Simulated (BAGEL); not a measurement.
# HF/3-21G (density fitting with qzvpp-jkfit) run of CH5ClSSi (SMILES C[SiH](S)Cl)

What is the vertical ionisation energy of CH5ClSSi at HF/3-21G (density fitting with qzvpp-jkfit)? 

The results are computed with BAGEL 1.2.2.

1 further run of the same task is left out (set aside as unsound or not needed). Runs told in other sessions of the task aren't counted.

## Step 1: The molecule

CH5ClSSi: 9 atoms, total charge 0, spin state singlet. SMILES: `C[SiH](S)Cl`. The coordinates come from a PBE0-D4/def2-TZVP relaxation. This is one conformer, not always the lowest.

Bond lengths: C1–Si2 1.855 Å, Si2–S3 2.127 Å, Si2–Cl4 2.062 Å, C1–H5 1.092 Å, C1–H6 1.092 Å, C1–H7 1.092 Å, Si2–H8 1.480 Å, S3–H9 1.344 Å. Some angles: C1–Si2–S3 112.6°, C1–Si2–Cl4 107.8°, S3–Si2–Cl4 111.5°, C1–Si2–H8 113.1°, S3–Si2–H8 104.3°, Cl4–Si2–H8 107.4°, Si2–C1–H5 110.1°, Si2–C1–H6 110.6°, Si2–C1–H7 110.2°, Si2–S3–H9 94.4°.

## Step 2: The energy at HF/3-21G (density fitting with qzvpp-jkfit)

File calc.json:

```json
{ "bagel" : [

{
  "title" : "molecule",
  "basis" : "3-21g",
  "df_basis" : "qzvpp-jkfit",
  "angstrom" : true,
  "geometry" : [
    { "atom" : "C", "xyz" : [      -0.274200,       1.016100,      -0.538000 ] },
    { "atom" : "Si", "xyz" : [       0.059000,      -0.772900,      -0.179600 ] },
    { "atom" : "S", "xyz" : [       1.538300,      -1.045300,       1.324800 ] },
    { "atom" : "Cl", "xyz" : [      -1.729000,      -1.652100,       0.352100 ] },
    { "atom" : "H", "xyz" : [       0.644700,       1.511900,      -0.858200 ] },
    { "atom" : "H", "xyz" : [      -0.651800,       1.523200,       0.352700 ] },
    { "atom" : "H", "xyz" : [      -1.023000,       1.110000,      -1.327900 ] },
    { "atom" : "H", "xyz" : [       0.585300,      -1.511200,      -1.349400 ] },
    { "atom" : "H", "xyz" : [       0.939300,      -0.226000,       2.206500 ] }
  ]
},

{
  "title" : "hf"
},

{
  "title" : "print",
  "file" : "orbitals.molden",
  "orbitals" : true
}

]}
```

Started as:

```sh
$ BAGEL_NUM_THREADS=1 BAGEL calc.json > calc.out
```

Output:

```text
* using 1 threads per process

  ===============================================================
  ===============================================================

  *** Geometry ***

  { "atom" : "C", "xyz" : [     -0.518163,      1.920151,     -1.016673 ] },
  { "atom" : "Si", "xyz" : [      0.111494,     -1.460569,     -0.339395 ] },
  { "atom" : "S", "xyz" : [      2.906966,     -1.975331,      2.503509 ] },
  { "atom" : "Cl", "xyz" : [     -3.267336,     -3.122017,      0.665373 ] },
  { "atom" : "H", "xyz" : [      1.218306,      2.857077,     -1.621763 ] },
  { "atom" : "H", "xyz" : [     -1.231723,      2.878431,      0.666506 ] },
  { "atom" : "H", "xyz" : [     -1.933190,      2.097596,     -2.509367 ] },
  { "atom" : "H", "xyz" : [      1.106057,     -2.855754,     -2.549996 ] },
  { "atom" : "H", "xyz" : [      1.775020,     -0.427078,      4.169681 ] },

  Number of auxiliary basis functions:      549

  Since a DF basis is specified, we compute 2- and 3-index integrals:
    o Being stored without compression. Storage requirement is 0.015 GB

  Number of basis functions:       58
  Number of electrons      :       58

    * METHOD: MOLECULE                             0.22

  *** RHF ***

  === Nuclear Repulsion ===
   273.6981612377

      * DIIS with orbital gradients will be used.

  === RHF iteration (3-21g) ===
      0      -1180.80549995          0.01282400           0.06
      1      -1180.87686310          0.00378970           0.06
      2      -1180.88341121          0.00084039           0.06
      3      -1180.88381985          0.00011430           0.06
      4      -1180.88383221          0.00003797           0.06
      5      -1180.88383399          0.00001038           0.06
      6      -1180.88383411          0.00000176           0.05
      7      -1180.88383412          0.00000035           0.06
      8      -1180.88383412          0.00000011           0.05
      9      -1180.88383412          0.00000004           0.05
     10      -1180.88383412          0.00000001           0.05
     11      -1180.88383412          0.00000000           0.05
    * SCF iteration converged.

    * Permanent dipole moment:
           (   -0.169047,    -1.176011,     0.457476) a.u.

    * METHOD: HF                                   0.82

    * METHOD: PRINT                                0.01

  ===============================================================
```

Wall time 1.2 s (1 thread of Arm Neoverse V2, shared host).

## Step 3: The doublet cation

File input.json:

```json
{ "bagel": [

{
  "title": "molecule",
  "basis": "3-21g",
  "df_basis": "qzvpp-jkfit",
  "angstrom": true,
  "geometry": [
    { "atom": "C", "xyz": [   -0.274200,    1.016100,   -0.538000 ] },
    { "atom": "Si", "xyz": [    0.059000,   -0.772900,   -0.179600 ] },
    { "atom": "S", "xyz": [    1.538300,   -1.045300,    1.324800 ] },
    { "atom": "Cl", "xyz": [   -1.729000,   -1.652100,    0.352100 ] },
    { "atom": "H", "xyz": [    0.644700,    1.511900,   -0.858200 ] },
    { "atom": "H", "xyz": [   -0.651800,    1.523200,    0.352700 ] },
    { "atom": "H", "xyz": [   -1.023000,    1.110000,   -1.327900 ] },
    { "atom": "H", "xyz": [    0.585300,   -1.511200,   -1.349400 ] },
    { "atom": "H", "xyz": [    0.939300,   -0.226000,    2.206500 ] }
  ]
},
{ "title": "uhf", "charge": 1, "nopen": 1 },
{ "title": "print", "file": "orbitals.molden", "orbitals": true }

]}
```

Started as:

```sh
$ BAGEL_NUM_THREADS=1 BAGEL input.json > input.out
```

Output:

```text
* using 1 threads per process

  ===============================================================
  ===============================================================

  *** Geometry ***

  { "atom" : "C", "xyz" : [     -0.518163,      1.920151,     -1.016673 ] },
  { "atom" : "Si", "xyz" : [      0.111494,     -1.460569,     -0.339395 ] },
  { "atom" : "S", "xyz" : [      2.906966,     -1.975331,      2.503509 ] },
  { "atom" : "Cl", "xyz" : [     -3.267336,     -3.122017,      0.665373 ] },
  { "atom" : "H", "xyz" : [      1.218306,      2.857077,     -1.621763 ] },
  { "atom" : "H", "xyz" : [     -1.231723,      2.878431,      0.666506 ] },
  { "atom" : "H", "xyz" : [     -1.933190,      2.097596,     -2.509367 ] },
  { "atom" : "H", "xyz" : [      1.106057,     -2.855754,     -2.549996 ] },
  { "atom" : "H", "xyz" : [      1.775020,     -0.427078,      4.169681 ] },

  Number of auxiliary basis functions:      549

  Since a DF basis is specified, we compute 2- and 3-index integrals:
    o Being stored without compression. Storage requirement is 0.015 GB

  Number of basis functions:       58
  Number of electrons      :       58

    * METHOD: MOLECULE                             0.22

  *** Open-shell HF ***

  === Nuclear Repulsion ===
   273.6981612377

      * DIIS with orbital gradients will be used.

  === UHF iteration (3-21g) ===
      0      -1180.41711233          0.02657497           0.13
      1      -1180.51847850          0.00893173           0.12
      2      -1180.52976680          0.00382679           0.12
      3      -1180.53193449          0.00085188           0.15
      4      -1180.53241721          0.00027606           0.15
      5      -1180.53250542          0.00012968           0.14
      6      -1180.53253397          0.00008213           0.15
      7      -1180.53254458          0.00006118           0.13
      8      -1180.53255334          0.00003795           0.11
      9      -1180.53255630          0.00001864           0.12
     10      -1180.53255725          0.00000730           0.12
     11      -1180.53255758          0.00000343           0.12
     12      -1180.53255765          0.00000190           0.12
     13      -1180.53255769          0.00000078           0.12
     14      -1180.53255769          0.00000034           0.12
     15      -1180.53255769          0.00000023           0.13
     16      -1180.53255769          0.00000016           0.12
     17      -1180.53255769          0.00000012           0.13
     18      -1180.53255769          0.00000008           0.14
     19      -1180.53255769          0.00000005           0.12
     20      -1180.53255769          0.00000003           0.12
     21      -1180.53255769          0.00000001           0.11
     22      -1180.53255769          0.00000001           0.12
    * SCF iteration converged.

    * S^2 (UHF) is 0.7562

    * Permanent dipole moment:
           (   -1.920869,    -1.080052,    -0.646370) a.u.

    * METHOD: UHF                                  3.09

    * METHOD: PRINT                                0.01

  ===============================================================
```

Run time: 3.6 s. Hardware: 1 thread of Arm Neoverse V2, shared host.

## Step 4: What came out

At HF/3-21G (density fitting with qzvpp-jkfit):

| quantity | value |
| --- | --- |
| singlet CH5ClSSi: total energy | -1180.88383 Eh |
| singlet CH5ClSSi: dipole moment | 3.24 D |
| singlet CH5ClSSi: HOMO energy | -10.91 eV |
| singlet CH5ClSSi: LUMO energy | 3.80 eV |
| singlet CH5ClSSi: HOMO–LUMO gap | 14.71 eV |
| doublet cation: total energy | -1180.53256 Eh |
| doublet cation: ⟨S²⟩ | 0.756 |
| vertical ionisation energy (to the doublet cation) | 9.559 eV |

**Reading.** Removing an electron at fixed nuclei costs 9.56 eV (220 kcal/mol). −ε(HOMO) before ionisation, 10.91 eV, is 1.35 eV above this ionisation energy.
